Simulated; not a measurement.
# GdAl: what a guessed cell relaxes into, part 2 of 2

The task: take a trial cell of GdAl to zero force and stress.

DFT PBE, scalar-relativistic, plane waves, PAW. Earlier steps stand in the parts before.

### 4 Relaxation on the finer mesh

The end of the coarse run is made exact in the group found at a tolerance of 0.06 Å and reduced to its primitive cell.

Contents of input.yaml:

```yaml
crystal:
  lattice:
    - [5.1540617477, 0.0, 0.0]
    - [-2.5770308739, 4.4635484062, 0.0]
    - [0.0, 0.0, 5.9004726957]
  atoms:
    - { symbol: Gd, position: [0.0, 0.0, 0.25], spin: 8.09 }
    - { symbol: Gd, position: [0.0, 0.0, 0.75], spin: 8.09 }
    - { symbol: Al, position: [0.3333333333, 0.6666666667, 0.75] }
    - { symbol: Al, position: [0.6666666667, 0.3333333333, 0.25] }
basis:
  ecutwfc: 420
kpoints:
  mp_grid: { grid: [12, 12, 8] }
hamiltonian:
  xc: pbe
scf:
  occupations: { method: gaussian, width: 0.1 }
output:
  forces: true
  stress: true
  eigenvalues: true
  populations: true
magnetization:
  spin_polarized: true
relax:
  adjacent_minimum: "off"
  f_tol: 0.01
  max_steps: 80
  cell: { stress_tol: 0.05 }
```

Launch:

```
$ dft run input.yaml --threads 1 --pin off --max-ram 2560MiB --backend cpu --events-out ev --progress --plain --runs-dir out
```

Log (excerpt; [...] marks lines left out):

```text
Warning: where an SCF of this run starts from atoms to list the orders of its open shells, Gd (sites 0, 1, from 0) starts with 6.64 μB on its 4f shell and 0.64 μB on its 5d shell, in the place of the 8.09 μB that the deck gives it: its open shells can hold no more by Hund's first rule. To [...]
Warning: RAYON_NUM_THREADS=1 ignored (pool sized by the plan → 1); use --threads N
Gd: projections on atomic orbitals take those of the free atom [Kr 4d10] 4f7 5s2 5p6 5d1 6s2, of charge +0.00 (hamiltonian.pseudopotentials.projection_atoms); the dataset's partial waves leave at most 2.5e-4 of an orbital's norm unspanned inside its sphere
[...]
Pseudopotentials: kind: paw
Pseudopotential: Gd, paw, valence charge 18, recommended cutoff 420 eV (normal), Gd.paw
Pseudopotential: Al, paw, valence charge 3, recommended cutoff 420 eV (normal), Al.paw
Functional definition: PBE
[...]
Crystal: 4 atoms, lattice volume = 135.743 Å³
[...]
       -0.039032       0.000000       0.000000
        0.000000      -0.039032       0.000000
        0.000000       0.000000      -0.049494
  P = ⅓ Tr σ = -0.0425 GPa (-0.425 kbar)
--- Band table (eV; the first three rows and the last of 190) ---
[...]
--- Relaxed structure (2 steps of the walk, 2 accepted, 1 SCFs on fresh bases) ---
  F+E_penalty+E_count = -19736.00142976 eV   max|allowed force component| = 1.300e-16 eV/Å   (the final SCF, on the basis selected at the relaxed cell)
  cell:  # Å, volume = 134.8383 Å³
    - [5.143023307811164, 2.8805700127095233e-11, 0.0]
    - [-2.5715116539305285, 4.45398883680554, 0.0]
    - [0.0, 0.0, 5.88634493101281]
  atoms:
    - { symbol: Gd, position: [-7.324455703575573e-34, 1.2944387083106513e-34, 0.25] }
    - { symbol: Gd, position: [8.151458211638018e-34, 3.595663077981928e-35, 0.75] }
    - { symbol: Al, position: [0.33333333333333337, 0.6666666666666667, 0.75] }
    - { symbol: Al, position: [0.6666666666666667, 0.3333333333333333, 0.25] }
--- Löwdin populations: 4 sites ---
  site symbol       q [e]    m [muB]
     0     Gd     17.7977     7.7901
     1     Gd     17.7977     7.7901
     2     Al      3.1714     0.0490
     3     Al      3.1714     0.0490
  spilling = 0.001470 (of n_electrons = 42.000000)
```

Run time: 2.8 min. Hardware: 1 thread of Arm Neoverse V1, shared host; peak memory 0.84 GiB.

Relaxation path:

```
step  energy from step 1 (eV/cell)  largest force component (eV/Å)  pressure (GPa)  volume (Å³)
   1                        0.0000                          0.0000           -0.20       135.74
   2                       -0.0009                          0.0000           -0.04       134.84
   3                       -0.0007                          0.0000           -0.04       134.84
```

Step 1 is the start. Step 3 repeats the geometry before it on a plane-wave basis chosen anew for that cell, so its energy need not be comparable with the rows above.

|  | before | after | change |
| --- | --- | --- | --- |
| a (Å) | 5.154 | 5.143 | -0.2 % |
| b (Å) | 5.154 | 5.143 | -0.2 % |
| c (Å) | 5.900 | 5.886 | -0.2 % |
| volume (Å³/atom) | 33.94 | 33.71 | -0.7 % |
| shortest distance (Å) | 2.950 | 2.943 | -0.2 % |
| space group (0.01 Å) | P6_3/mmc | P6_3/mmc | same |

Forces and stress were held to the start's 24 operations: a distortion of lower symmetry was not tested.

Per atom:

```tsv
atom	moment in the atom's sphere (μB)	Löwdin electrons
Gd1	7.29	17.80
Gd2	7.29	17.80
Al3	0.05	3.17
Al4	0.05	3.17
```

### 5 Summary of results

This closing draws on all 2 parts. Changes of volume or cell count from the first structure of part 1.

| quantity | value |
| --- | --- |
| symmetry at the end (tolerance 0.05 Å) | space group P6_3/mmc (No. 194) |
| conventional cell | a = 5.143 Å, b = 5.143 Å, c = 5.886 Å, α = 90.00°, β = 90.00°, γ = 120.00° |
| volume | 33.71 Å³/atom |
| energy over the elements | +0.87 eV/atom |
| gap on the mesh | none (metal) |
| total moment | 15.69 μB/cell |

The space group P6_3/mmc (No. 194) is kept, and the volume per atom grows by 34.5 % from the first guess. With a positive formation energy it can't be a ground state. No finished test with a distortion of lower symmetry is shown, so the end may be a saddle point. The runs treat Gd without spin-orbit coupling. The open f shell has no Hubbard U here, which places its levels poorly. Other magnetic orders were not searched.
